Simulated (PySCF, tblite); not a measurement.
# C₅H₉FGeSi: geometry, infrared bands and NMR shifts

Aim: predict the infrared bands and NMR shifts of C₅H₉FGeSi (`CC#C[C@@]1(F)[SiH2][CH2][GeH2]1`).

Computed with tblite 0.8.0 and PySCF 2.14.0, with density-fitted response routines of our own, on a single molecule in the gas phase. Atoms count from 0, in the outputs and in this text.

### Step 1. The molecule as given

17 atoms, charge 0, multiplicity 1; geometry from: force field or distance geometry start.

Bonds of the start (Å): C0–C1 1.48, C1–C2 1.21, C2–C3 1.47, C3–F4 1.39, C3–Si5 1.87, Si5–C6 1.87, C6–Ge7 1.94, Ge7–C3 1.93, C0–H8 1.12, C0–H9 1.12, C0–H10 1.09, Si5–H11 1.47, Si5–H12 1.47, C6–H13 1.10, C6–H14 1.12, Ge7–H15 1.55, Ge7–H16 1.54.

### Step 2. Relaxing the molecule with GFN2-xTB

What the job is given:

```
{"job": {"kind": "relax", "xc": "GFN2-xTB", "basis": "xTB"}, "charge": 0, "multiplicity": 1}
C      3.312700     0.337300    -0.293000
C      1.950900    -0.168000    -0.006600
C      0.855300    -0.596600     0.270900
C     -0.505100    -1.073400     0.578200
F     -0.565500    -2.421600     0.909700
Si    -1.380800     0.047400     1.789800
C     -1.752700     1.147600     0.321400
Ge    -1.804600    -0.487400    -0.723200
H      4.034300    -0.510600    -0.427000
H      3.708700     0.919100     0.578700
H      3.237900     0.964700    -1.186300
H     -2.573900    -0.631900     2.314400
H     -0.513200     0.656800     2.815000
H     -2.713500     1.682900     0.394900
H     -0.895700     1.795300     0.020100
H     -3.114300    -1.297600    -0.548300
H     -1.287400    -0.352000    -2.169300
```

Command:

```sh
$ OMP_NUM_THREADS=1 python probes_run.py task.json out
```

The driver reads the jobs from task.json and runs them one after another.

The log of the run:

```text
step      E/eV     max force
  0    -640.88267    2.164
  1    -641.07719    1.251
  2    -641.10843    3.587
  3    -641.19029    0.587
  4    -641.22486    0.761
  5    -641.28064    0.528
  6    -641.29554    0.349
  7    -641.30557    0.198
  8    -641.31078    0.219
  9    -641.31682    0.183
 10    -641.32190    0.177
 11    -641.32614    0.144
 12    -641.32913    0.144
 13    -641.33185    0.133
 14    -641.33434    0.143
 15    -641.33627    0.100
 16    -641.33761    0.093
 17    -641.33876    0.102
 18    -641.34008    0.098
 19    -641.34168    0.113
 20    -641.34350    0.138
 21    -641.34551    0.138
 22    -641.34785    0.160
 23    -641.35088    0.193
 24    -641.35500    0.193
 25    -641.35993    0.211
 26    -641.36429    0.191
 27    -641.36704    0.102
 28    -641.36894    0.129
 29    -641.37094    0.119
 30    -641.37339    0.170
 31    -641.37607    0.148
 32    -641.37828    0.105
 33    -641.37990    0.102
 34    -641.38128    0.084
 35    -641.38244    0.092
 36    -641.38346    0.090
 37    -641.38430    0.069
 38    -641.38500    0.062
 39    -641.38566    0.073
 40    -641.38637    0.071
 41    -641.38711    0.067
 42    -641.38767    0.059
 43    -641.38815    0.060
 44    -641.38871    0.070
 45    -641.38939    0.098
 46    -641.39014    0.091
 47    -641.39086    0.065
 48    -641.39158    0.070
 49    -641.39244    0.096
 50    -641.39349    0.101
 51    -641.39444    0.084
 52    -641.39517    0.144
 53    -641.39603    0.091
 54    -641.39750    0.090
 55    -641.39917    0.121
 56    -641.40142    0.179
 57    -641.40353    0.164
 58    -641.40514    0.093
 59    -641.40640    0.088
 60    -641.40776    0.123
 61    -641.40952    0.149
 62    -641.41135    0.133
 63    -641.41276    0.123
 64    -641.41317    0.168
 65    -641.41493    0.085
 66    -641.41571    0.069
 67    -641.41692    0.049
 68    -641.41766    0.057
 69    -641.41844    0.066
 70    -641.41895    0.063
 71    -641.41962    0.057
 72    -641.42009    0.060
 73    -641.42067    0.062
 74    -641.42113    0.047
 75    -641.42153    0.040
 76    -641.42182    0.041
 77    -641.42202    0.035
 78    -641.42214    0.028
 79    -641.42225    0.024
 80    -641.42236    0.032
 81    -641.42252    0.041
 82    -641.42269    0.033
 83    -641.42283    0.026
 84    -641.42294    0.024
 85    -641.42305    0.025
 86    -641.42315    0.030
 87    -641.42326    0.030
 88    -641.42339    0.032
 89    -641.42354    0.034
 90    -641.42371    0.034
 91    -641.42391    0.032
 92    -641.42412    0.042
 93    -641.42439    0.035
 94    -641.42459    0.037
 95    -641.42474    0.031
 96    -641.42482    0.034
 97    -641.42498    0.034
 98    -641.42518    0.038
 99    -641.42541    0.045
100    -641.42559    0.042
101    -641.42578    0.026
102    -641.42593    0.047
103    -641.42608    0.043
104    -641.42622    0.050
105    -641.42642    0.034
106    -641.42665    0.040
107    -641.42581    0.141
108    -641.42694    0.038
109    -641.42706    0.019
110    -641.42715    0.075
111    -641.42733    0.024
112    -641.42743    0.019
113    -641.42757    0.059
114    -641.42770    0.012
115    -641.42774    0.012
116    -641.42777    0.016
117    -641.42779    0.013
118    -641.42782    0.010
```

Along the way: (not every step is listed)

```
step  energy from step 0 (eV)  largest force (eV/Å)
   0                   0.0000                2.1638
   1                  -0.1945                1.2514
   2                  -0.2258                3.5868
   3                  -0.3076                0.5867
   4                  -0.3422                0.7607
   5                  -0.3980                0.5285
   6                  -0.4129                0.3490
   7                  -0.4229                0.1981
   8                  -0.4281                0.2186
  18                  -0.4574                0.0981
  28                  -0.4863                0.1286
  38                  -0.5023                0.0619
  48                  -0.5089                0.0697
  58                  -0.5225                0.0925
  68                  -0.5350                0.0571
  78                  -0.5395                0.0279
  88                  -0.5407                0.0322
  98                  -0.5425                0.0378
 108                  -0.5443                0.0380
 113                  -0.5449                0.0588
 114                  -0.5450                0.0119
 115                  -0.5451                0.0117
 116                  -0.5451                0.0158
 117                  -0.5451                0.0130
 118                  -0.5452                0.0101
```

Close pairs (by a distance rule), those that changed most:

```
   bond  before (Å)  after (Å)  change (Å)
Si5–Ge7       2.604      2.833      +0.229
 C3–Ge7       1.930      2.029      +0.099
 C3–Si5       1.868      1.951      +0.083
 C6–Ge7       1.941      2.000      +0.059
  C2–C3       1.474      1.426      -0.048
 Si5–C6       1.872      1.918      +0.046
Ge7–H15       1.550      1.511      -0.039
  C0–C1       1.480      1.447      -0.034
```

The final coordinates are the input of the step that follows.

### Step 3. Harmonic vibrations with GFN2-xTB

What the job is given:

```
{"job": {"kind": "ir", "xc": "GFN2-xTB", "basis": "xTB"}, "charge": 0, "multiplicity": 1}
C      3.616714    -0.152267    -0.190754
C      2.204351    -0.356851     0.045563
C      1.025803    -0.504596     0.229859
C     -0.366870    -0.693190     0.468656
F     -0.632798    -2.046927     0.798051
Si    -1.233040     0.457392     1.784768
C     -2.644319     0.836415     0.542207
Ge    -1.745099    -0.177276    -0.928530
H      4.114333    -1.115612    -0.299725
H      4.067470     0.384706     0.644416
H      3.763787     0.423549    -1.104739
H     -1.632986    -0.303449     2.964978
H     -0.398836     1.622017     2.082307
H     -3.605031     0.423245     0.838118
H     -2.792338     1.894168     0.342253
H     -2.502218    -1.353180    -1.501348
H     -1.245924     0.673886    -2.076527
```

The log of the run:

```text
mode    cm-1     km/mol
  1      -8.3      0.11
  2      24.7      0.42
  3      68.5      0.63
  4      89.8      1.24
  5     175.5      1.15
  6     207.0      0.70
  7     236.9      7.18
  8     254.8      3.17
  9     281.8      0.32
 10     318.4      3.70
 11     374.4     12.61
 12     385.6      8.50
 13     440.0     33.12
 14     480.5      5.94
 15     510.8      2.38
 16     531.7     37.27
 17     540.1     46.37
 18     569.0     65.92
 19     651.1    219.42
 20     672.5    121.88
 21     681.1     15.68
 22     722.0    174.44
 23     747.1    412.03
 24     795.3    202.48
 25     884.1      8.70
 26     914.1     51.39
 27     928.2      0.86
 28    1022.7      6.66
 29    1029.9      5.68
 30    1048.2     48.08
 31    1239.1     60.41
 32    1389.8      1.90
 33    1430.9      4.61
 34    1456.8      5.34
 35    1458.1      4.58
 36    1851.3    313.69
 37    1948.4    533.44
 38    2263.0    308.09
 39    2290.8    355.38
 40    2377.5      3.99
 41    2992.5     27.14
 42    2998.2     24.60
 43    3000.3     32.34
 44    3005.4     13.25
 45    3008.6     29.34
```

Which atoms move in the most intense modes:

```
cm⁻¹  km/mol                                  atoms
 651   219.4            H12 26 %, H11 26 %, C6 17 %
 722   174.4            H12 39 %, H11 39 %, C6 12 %
 747   412.0  C6 27 %, Si5 24 %, H12 12 %, H11 11 %
 795   202.5                     H15 45 %, H16 45 %
1851   313.7                     H16 57 %, H15 42 %
1948   533.4                     H15 56 %, H16 42 %
2263   308.1                               H12 96 %
2291   355.4                               H11 96 %
```

### Step 4. Nuclear shieldings: PBE0/pcSseg-1

The job, as its differences from that of step 3:

```diff
@@ -1,2 +1,2 @@
-{"job": {"kind": "ir", "xc": "GFN2-xTB", "basis": "xTB"}, "charge": 0, "multiplicity": 1}
+{"job": {"kind": "nmr", "xc": "PBE0", "basis": "pcSseg-1"}, "charge": 0, "multiplicity": 1}
 C      3.616714    -0.152267    -0.190754
```

Method: GIAO PBE0/pcSseg-1 NMR shielding, non-relativistic, gas phase.

The log of the run:

```text
coarse grid: 67280 points
cycle   1  E = -2661.0971660111  dE =  2.085e-01  |g| = 1.034e+00  |ddm| = 4.346e+00
cycle   2  E = -2661.0244852322  dE =  7.268e-02  |g| = 1.190e+00  |ddm| = 1.615e+00
cycle   3  E = -2661.2100798356  dE = -1.856e-01  |g| = 1.695e-01  |ddm| = 1.047e+00
cycle   4  E = -2661.2139238648  dE = -3.844e-03  |g| = 8.233e-02  |ddm| = 2.129e-01
cycle   5  E = -2661.2150392581  dE = -1.115e-03  |g| = 2.761e-02  |ddm| = 8.531e-02
cycle   6  E = -2661.2152169565  dE = -1.777e-04  |g| = 6.994e-03  |ddm| = 2.781e-02
cycle   7  E = -2661.2152277599  dE = -1.080e-05  |g| = 1.573e-03  |ddm| = 8.618e-03
cycle   8  E = -2661.2152283173  dE = -5.574e-07  |g| = 4.154e-04  |ddm| = 1.950e-03
final grid: 140960 points
cycle   9  E = -2661.2152287752  dE = -1.968e-08  |g| = 5.328e-04  |ddm| = 3.406e-03
cycle  10  E = -2661.2152287074  dE =  6.782e-08  |g| = 7.257e-04  |ddm| = 1.715e-03
cycle  11  E = -2661.2152288519  dE = -1.445e-07  |g| = 9.578e-05  |ddm| = 9.234e-04
cycle  12  E = -2661.2152288540  dE = -2.105e-09  |g| = 2.357e-05  |ddm| = 9.537e-05
cycle  13  E = -2661.2152288542  dE = -1.442e-10  |g| = 5.382e-06  |ddm| = 2.707e-05
converged SCF energy = -2661.2152288542

GIAO shielding tensors (ppm)
atom      isotropic    diamagn.    paramagn.     s11        s22        s33       span
  0 C      180.793     254.425     -73.633    173.855    174.183    194.340     20.485
  1 C       80.716     269.945    -189.229     10.801     40.945    190.404    179.603
  2 C      103.272     250.340    -147.067      6.060     16.637    287.120    281.059
  3 C       86.261     248.757    -162.497     41.828     81.125    135.829     94.001
  4 F      398.502     478.453     -79.951    346.737    390.375    458.393    111.656
  5 Si     364.520     879.876    -515.356    320.933    358.126    414.503     93.570
  6 C      194.162     257.504     -63.342    175.582    200.327    206.577     30.995
  7 Ge    1432.230    2757.412   -1325.182   1368.437   1372.297   1555.957    187.520
  8 H       29.484      27.462       2.021     24.489     27.746     36.216     11.727
  9 H       29.499      28.799       0.700     24.174     27.944     36.379     12.205
 10 H       29.529      30.595      -1.065     24.345     28.090     36.152     11.807
 11 H       26.532      29.481      -2.950     23.144     24.767     31.683      8.539
 12 H       26.717      29.166      -2.449     23.312     25.672     31.167      7.854
 13 H       30.706      29.544       1.162     26.326     27.068     38.725     12.400
 14 H       30.930      30.536       0.394     26.458     27.147     39.186     12.728
 15 H       26.601      30.013      -3.412     20.859     21.491     37.452     16.593
 16 H       26.690      29.840      -3.150     20.881     22.057     37.132     16.251
```

Wall time 52 s (1 thread of Arm Neoverse V1, shared host); peak memory 1 GiB.

Shifts follow as δ = σ(reference) − σ, with reference shieldings (ppm) from runs at the same level and on the same kind of geometry: 1H TMS 31.72, 13C TMS 186.9, 29Si TMS 349.2, 19F CFCl3 170.9, 73Ge GeMe4 1331. The references are single molecules in the gas phase, so shifts against H2O, NH3, PH3, H3PO4 or CFCl3 are not on the usual liquid scales and can be off by tens of ppm. Atoms listed in one row are averaged.

```
      atoms                                                         environment  σ (ppm)  δ (ppm)
         C1                                                       alkyne carbon     80.7    106.2
         C3  propargylic fully substituted sp3 carbon bonded to F and Ge and Si     86.3    100.7
         C2                                                       alkyne carbon    103.3     83.7
         C0                                           propargylic methyl carbon    180.8      6.1
         C6                                         sp3 CH2 bonded to Ge and Si    194.2     -7.2
        H11           hydrogen on a silicon bonded to 2 C, in a 4-membered ring    26.53     5.19
        H15         hydrogen on a germanium bonded to 2 C, in a 4-membered ring    26.60     5.12
        H16         hydrogen on a germanium bonded to 2 C, in a 4-membered ring    26.69     5.03
        H12           hydrogen on a silicon bonded to 2 C, in a 4-membered ring    26.72     5.00
H8, H9, H10                             hydrogen on a propargylic methyl carbon    29.50     2.21
        H13                          hydrogen on an sp3 CH2 bonded to Ge and Si    30.71     1.01
        H14                          hydrogen on an sp3 CH2 bonded to Ge and Si    30.93     0.79
         F4                                           fluorine on an sp3 carbon    398.5   -227.6
        Si5                    silicon bonded to 2 C, 2 H, in a 4-membered ring    364.5    -15.4
        Ge7                  germanium bonded to 2 C, 2 H, in a 4-membered ring     1432     -101
```

Charges from the same density, by scheme (e):

```
atoms  Mulliken    IAO  Hirshfeld  ESP fit
   C0     -0.19  -0.43      -0.10    -0.55
   C1     -0.33  -0.04      -0.04     0.25
   C2      0.28  -0.09      -0.10    -0.50
   C3     -0.49  -0.18      -0.05     0.32
   F4     -0.33  -0.33      -0.13    -0.27
  Si5      0.73   0.77       0.34     0.42
   C6     -0.76  -0.80      -0.25    -0.55
  Ge7      0.44   0.63       0.34     0.32
```

Mayer bond orders: C0–C1 1.24, C1–C2 2.41, C2–C3 0.90, C3–F4 0.79, C3–Si5 0.78, Si5–C6 0.89, C6–Ge7 0.95, Ge7–C3 0.85.

Ring of atoms C3, Si5, C6, Ge7: NICS(0) 1.1, NICS(1) -0.4, NICS(1)zz 5.4 ppm (means of both faces).

The fields below are evaluated on a grid from the run's orbitals.

Frontier orbitals at PBE0/pcSseg-1, with the share of their density that lies nearest to each atom:

```
orbital  energy (eV)                                   lies on
   HOMO        -6.55  C1 29 %; C2, C3 about 18 % each; Ge7 8 %
   LUMO        -0.39               C3 13 %; Ge7 12 %; Si5 11 %
```

ELF in a plane through or near 5 of the atoms.

Ten even steps from '0' (0.00) to '9' (1.00):
```
0000000000000000000000000000
0000000000000000000000000000
0000000000000000000000000000
0000000000000000122100000000
0000000000000011366200000000
0000000000000023477300000000
0000155000100021204300000000
0000488314541051574412100000
0000267466875388128689940000
0000464481855768437699960000
0002895582744758326689940000
0001686466876478115645300000
0000111015651152671310000000
0000000001210022342410000000
0000000000000013237610000000
0000000000000001247610000000
0000000000000000013200000000
0000000000000000000000000000
0000000000000000000000000000
0000000000000000000000000000
```
The map spans 13.7 Å across and 9.9 Å up, centred on the molecule. Atoms in the plane (x, y in Å): C1 (-2.2, 0.0), C2 (-1.1, 0.0), Si5 (1.4, 1.4), Ge7 (1.6, -1.4), H13 (3.7, 0.2).

On the surface of density 0.002 e/bohr³ the electrostatic potential runs from -1.31 V near F4 to 1.15 V near H12.

### Step 5. Results

| quantity | value |
| --- | --- |
| strongest single infrared mode (GFN2-xTB) | 1948 cm⁻¹, 533 km/mol |
| zero-point energy (GFN2-xTB) | 69.0 kcal/mol |
| 13C shifts against TMS (PBE0/pcSseg-1) | 106.2, 100.7, 83.7, 6.1, -7.2 ppm |
| 1H shifts against TMS (PBE0/pcSseg-1, means over atoms taken as alike) | 5.19, 5.12, 5.03, 5.00, 2.21, 1.01, 0.79 ppm |
| 19F shifts against CFCl3 (PBE0/pcSseg-1) | -227.6 ppm |
| 29Si shifts against TMS (PBE0/pcSseg-1) | -15.4 ppm |
| 73Ge shifts against GeMe4 (PBE0/pcSseg-1) | -101 ppm |
| surface potential, least and greatest | -1.31 V and 1.15 V |

Over 118 steps the energy fell by 0.545 eV; of the close pairs, Si5–Ge7 changed most, 2.604 to 2.833 Å. The lowest mode is slightly imaginary (8i cm⁻¹), a soft motion within the noise of the Hessian, so the minimum is not strictly shown. The strongest single mode, at 1948 cm⁻¹, moves mainly H15 and H16. Unscaled tight-binding wavenumbers are off by several per cent, some by more. Its intensities can rank the bands wrongly. At PBE0/pcSseg-1: The widest tensor belongs to C2: span 281 ppm, with a paramagnetic part of -147 ppm. By nearest atom (PBE0/pcSseg-1), the HOMO sits on C1 29 %; C2, C3 about 18 % each and the LUMO on C3 13 %; Ge7 12 %. Spin-orbit coupling is left out, which matters for shieldings and couplings at and beside the heavy atoms.
